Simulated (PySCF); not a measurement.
# VH₄S₄: ligand-field states, part 2 of 2

PySCF 2.14.0. Atoms count from 0. The steps go on from the part before.

## (8) Ligand-field states: state-averaged CASSCF (angle to the S4 axis at 80°)

Job settings and geometry (Å):

```
{"job": {"kind": "lf", "basis": {"metal": "x2c-TZVPall", "ligand": "x2c-SVPall"}, "nevpt": true, "reuse": true}, "charge": 0, "metal": "V", "open_shell": "d1"}
V      0.000000     0.000000     0.000000
S      1.532001     1.532001     0.382026
H      0.772711     2.639473     0.425438
S     -1.532001    -1.532001     0.382026
H     -0.772711    -2.639473     0.425438
S     -1.532001     1.532001    -0.382026
H     -2.639473     0.772711    -0.425438
S      1.532001    -1.532001    -0.382026
H      2.639473    -0.772711    -0.425438
```

Method: state-averaged CASSCF of the metal d shell, SC-NEVPT2 on the averaged canonical orbitals, state-interaction spin-orbit coupling.

The program printed:

```text
basis functions 140, electrons 91, active (1e, 5o)
start from the orbitals of the previous structure
stage 1: DIIS on the effective Fock matrix, level shift 0.30
cycle   1  E = -2541.5236990014  dE = -2.542e+03  max|g| = 1.294e+00
cycle   2  E = -2543.7872257947  dE = -2.264e+00  max|g| = 5.619e-01
cycle   3  E = -2543.8604426579  dE = -7.322e-02  max|g| = 7.774e-01
cycle   4  E = -2544.2250064114  dE = -3.646e-01  max|g| = 3.076e-01
cycle   5  E = -2544.2882176742  dE = -6.321e-02  max|g| = 1.105e-01
cycle   6  E = -2544.2080362496  dE =  8.018e-02  max|g| = 3.091e-01
cycle   7  E = -2543.8259158440  dE =  3.821e-01  max|g| = 9.040e-01
cycle   8  E = -2543.1760373947  dE =  6.499e-01  max|g| = 1.335e+00
cycle   9  E = -2541.6784233221  dE =  1.498e+00  max|g| = 2.063e+00
cycle  10  E = -2539.7866961387  dE =  1.892e+00  max|g| = 2.765e+00
cycle  11  E = -2538.1282027449  dE =  1.658e+00  max|g| = 3.399e+00
cycle  12  E = -2536.9456684025  dE =  1.183e+00  max|g| = 3.930e+00
cycle  13  E = -2536.2031579994  dE =  7.425e-01  max|g| = 2.741e+00
cycle  14  E = -2536.0886135937  dE =  1.145e-01  max|g| = 3.685e+00
cycle  15  E = -2536.4192710717  dE = -3.307e-01  max|g| = 3.136e+00
stage 2: quasi-Newton rotations from the point of smallest gradient
cycle  17  E = -2544.3179376144  dE = -2.972e-02  max|g| = 4.943e-02
cycle  18  E = -2544.3191874947  dE = -1.250e-03  max|g| = 7.666e-02
cycle  19  E = -2544.3235159982  dE = -4.329e-03  max|g| = 9.694e-03
cycle  20  E = -2544.3239175540  dE = -4.016e-04  max|g| = 5.270e-03
cycle  21  E = -2544.3240471353  dE = -1.296e-04  max|g| = 9.250e-04
cycle  22  E = -2544.3240517504  dE = -4.615e-06  max|g| = 4.471e-04
cycle  23  E = -2544.3240532838  dE = -1.533e-06  max|g| = 1.581e-04
cycle  24  E = -2544.3240533651  dE = -8.129e-08  max|g| = 9.632e-05
cycle  25  E = -2544.3240533989  dE = -3.385e-08  max|g| = 3.595e-05
cycle  26  E = -2544.3240534030  dE = -4.024e-09  max|g| = 1.809e-05
cycle  27  E = -2544.3240534044  dE = -1.450e-09  max|g| = 4.758e-06
converged average energy = -2544.3240534044

 mult deg   label        CASSCF/cm-1   NEVPT2/cm-1
   2   1   2B                  0.0           0.0
   2   1   2A               -983.4        1524.6
   2   2   2E               3768.8        8840.3
   2   1   2B              32114.8       36182.3

spin-orbit levels / cm-1
      0.00  x2  2B 1.00
   1521.59  x2  2A 1.00
   8767.79  x2  2E 1.00
   8925.64  x2  2E 1.00
  36185.88  x2  2B 1.00
```

Wall time 7.6 s (1 thread of Arm Neoverse V1, shared host); peak memory 0.33 GiB.

Warnings kept with the result: strongly covalent, metal-shell active space is small for this complex.

In short:

| quantity | value |
| --- | --- |
| spin-orbit constant ζ | 157 cm⁻¹ |

Powder susceptibility:

| T (K) | χT (cm³ K/mol) | μ(eff) |
| --- | --- | --- |
| 2 | 0.364 | 1.71 |
| 20 | 0.364 | 1.71 |
| 100 | 0.368 | 1.72 |
| 300 | 0.376 | 1.73 |

## (9) Ligand-field states: state-averaged CASSCF (angle to the S4 axis at 90°)

Job settings and geometry (Å):

```
{"job": {"kind": "lf", "basis": {"metal": "x2c-TZVPall", "ligand": "x2c-SVPall"}, "nevpt": true, "reuse": true}, "charge": 0, "metal": "V", "open_shell": "d1"}
V      0.000000     0.000000     0.000000
S      1.555635     1.555635     0.000000
H      0.799031     2.665793     0.000000
S     -1.555635    -1.555635     0.000000
H     -0.799031    -2.665793     0.000000
S     -1.555635     1.555635     0.000000
H     -2.665793     0.799031     0.000000
S      1.555635    -1.555635     0.000000
H      2.665793    -0.799031     0.000000
```

Method: state-averaged CASSCF of the metal d shell, SC-NEVPT2 on the averaged canonical orbitals, state-interaction spin-orbit coupling.

The program printed:

```text
basis functions 140, electrons 91, active (1e, 5o)
start from the orbitals of the previous structure
stage 1: DIIS on the effective Fock matrix, level shift 0.30
cycle   1  E = -2540.3907400767  dE = -2.540e+03  max|g| = 1.986e+00
cycle   2  E = -2542.4892324794  dE = -2.098e+00  max|g| = 1.394e+00
cycle   3  E = -2543.0159848260  dE = -5.268e-01  max|g| = 1.547e+00
cycle   4  E = -2544.1704540269  dE = -1.154e+00  max|g| = 3.604e-01
cycle   5  E = -2544.1500559068  dE =  2.040e-02  max|g| = 4.768e-01
cycle   6  E = -2544.1300101579  dE =  2.005e-02  max|g| = 2.827e-01
cycle   7  E = -2544.2375315191  dE = -1.075e-01  max|g| = 3.200e-01
cycle   8  E = -2544.2755655698  dE = -3.803e-02  max|g| = 1.350e-01
cycle   9  E = -2544.1214533291  dE =  1.541e-01  max|g| = 6.092e-01
cycle  10  E = -2543.6969861174  dE =  4.245e-01  max|g| = 1.239e+00
cycle  11  E = -2543.3128275954  dE =  3.842e-01  max|g| = 1.595e+00
cycle  12  E = -2542.9344377155  dE =  3.784e-01  max|g| = 1.861e+00
cycle  13  E = -2542.4729202438  dE =  4.615e-01  max|g| = 2.117e+00
cycle  14  E = -2541.9443763971  dE =  5.285e-01  max|g| = 2.342e+00
cycle  15  E = -2541.2161643558  dE =  7.282e-01  max|g| = 2.526e+00
stage 2: quasi-Newton rotations from the point of smallest gradient
cycle  17  E = -2544.3030282224  dE = -2.746e-02  max|g| = 7.195e-02
cycle  19  E = -2544.3053460065  dE = -2.318e-03  max|g| = 2.731e-02
cycle  20  E = -2544.3070075474  dE = -1.662e-03  max|g| = 1.236e-02
cycle  21  E = -2544.3073975559  dE = -3.900e-04  max|g| = 5.510e-03
cycle  22  E = -2544.3075266480  dE = -1.291e-04  max|g| = 1.937e-03
cycle  23  E = -2544.3075351908  dE = -8.543e-06  max|g| = 7.424e-04
cycle  24  E = -2544.3075370627  dE = -1.872e-06  max|g| = 3.376e-04
cycle  25  E = -2544.3075372971  dE = -2.344e-07  max|g| = 2.016e-04
cycle  26  E = -2544.3075373816  dE = -8.450e-08  max|g| = 7.441e-05
cycle  27  E = -2544.3075373948  dE = -1.322e-08  max|g| = 3.268e-05
cycle  28  E = -2544.3075373978  dE = -2.965e-09  max|g| = 1.003e-05
cycle  29  E = -2544.3075373982  dE = -3.733e-10  max|g| = 3.830e-06
converged average energy = -2544.3075373982

 mult deg   label        CASSCF/cm-1   NEVPT2/cm-1
   2   1   2Ag                 0.0           0.0
   2   1   2Bg              2940.2        1380.0
   2   2   2Eg              5436.3        9295.7
   2   1   2Bg             38035.3       40646.1

spin-orbit levels / cm-1
      0.00  x2  2Ag 1.00
   1381.76  x2  2Bg 1.00
   9216.18  x2  2Eg 1.00
   9391.31  x2  2Eg 1.00
  40651.61  x2  2Bg 1.00
```

Wall time 7.8 s (1 thread of Arm Neoverse V1, shared host); peak memory 0.33 GiB.

Warnings kept with the result: strongly covalent, metal-shell active space is small for this complex.

Key values:

| quantity | value |
| --- | --- |
| spin-orbit constant ζ | 162 cm⁻¹ |

Powder susceptibility:

| T (K) | χT (cm³ K/mol) | μ(eff) |
| --- | --- | --- |
| 2 | 0.354 | 1.68 |
| 20 | 0.355 | 1.69 |
| 100 | 0.361 | 1.70 |
| 300 | 0.376 | 1.73 |

## (10) The runs side by side

From the NEVPT2 states (cm⁻¹; the spread is that of the fitted one-electron ligand-field levels):

| step | setting | ground state | next state | orbital spread | ζ | μ(eff), 300 K |
| --- | --- | --- | --- | --- | --- | --- |
| 2 | as given | 2B | 2A at 10190 | 19923 | 141 | 1.73 |
| 3 | angle to the S4 axis at 45 | 2B | 2A at 10996 | 20050 | 137 | 1.73 |
| 4 | angle to the S4 axis at 50 | 2B | 2A at 10848 | 17981 | 139 | 1.73 |
| 5 | angle to the S4 axis at 60 | 2B | 2A at 8989 | 23287 | 143 | 1.73 |
| 6 | angle to the S4 axis at 65 | 2B | 2A at 7497 | 26580 | 146 | 1.73 |
| 7 | angle to the S4 axis at 72 | 2B | 2A at 4959 | 31262 | 151 | 1.73 |
| 8 | angle to the S4 axis at 80 | 2B | 2A at 1525 | 36182 | 157 | 1.73 |
| 9 | angle to the S4 axis at 90 | 2Ag | 2Bg at 1380 | 40646 | 162 | 1.73 |

## (11) Outcome

What follows sums up all 2 parts.

| quantity | value |
| --- | --- |
| spin-orbit constant ζ (step 2, state-averaged CASSCF) | 141 cm⁻¹ |
| ground multiplicity, μ(eff) at 300 K (step 2, 4 donors at 2.20 Å) | 2, 1.73 μB |
| ground multiplicity, μ(eff) at 300 K (step 3, 4 donors at 2.20 Å) | 2, 1.73 μB |
| ground multiplicity, μ(eff) at 300 K (step 4, 4 donors at 2.20 Å) | 2, 1.73 μB |
| ground multiplicity, μ(eff) at 300 K (step 5, 4 donors at 2.20 Å) | 2, 1.73 μB |
| ground multiplicity, μ(eff) at 300 K (step 6, 4 donors at 2.20 Å) | 2, 1.73 μB |
| ground multiplicity, μ(eff) at 300 K (step 7, 4 donors at 2.20 Å) | 2, 1.73 μB |
| ground multiplicity, μ(eff) at 300 K (step 8, 4 donors at 2.20 Å) | 2, 1.73 μB |
| ground multiplicity, μ(eff) at 300 K (step 9, 4 donors at 2.20 Å) | 2, 1.73 μB |

What this shows: In step 2 ζ is 58 % of the free ion's 245 cm⁻¹: an effective value, diluted by mixing with the ligands. In step 2, χT goes from 0.37 at 2 K to 0.38 cm³ K/mol at 300 K: nearly flat, so one level governs the whole range. The spread of the ligand-field levels runs from 17981 cm⁻¹ (angle to the S4 axis at 50) to 40646 cm⁻¹ (angle to the S4 axis at 90); μ(eff) at 300 K: 1.73 μB. The bonding is strongly covalent, and an active space of the metal's shell alone is small for it, so these values are rough.
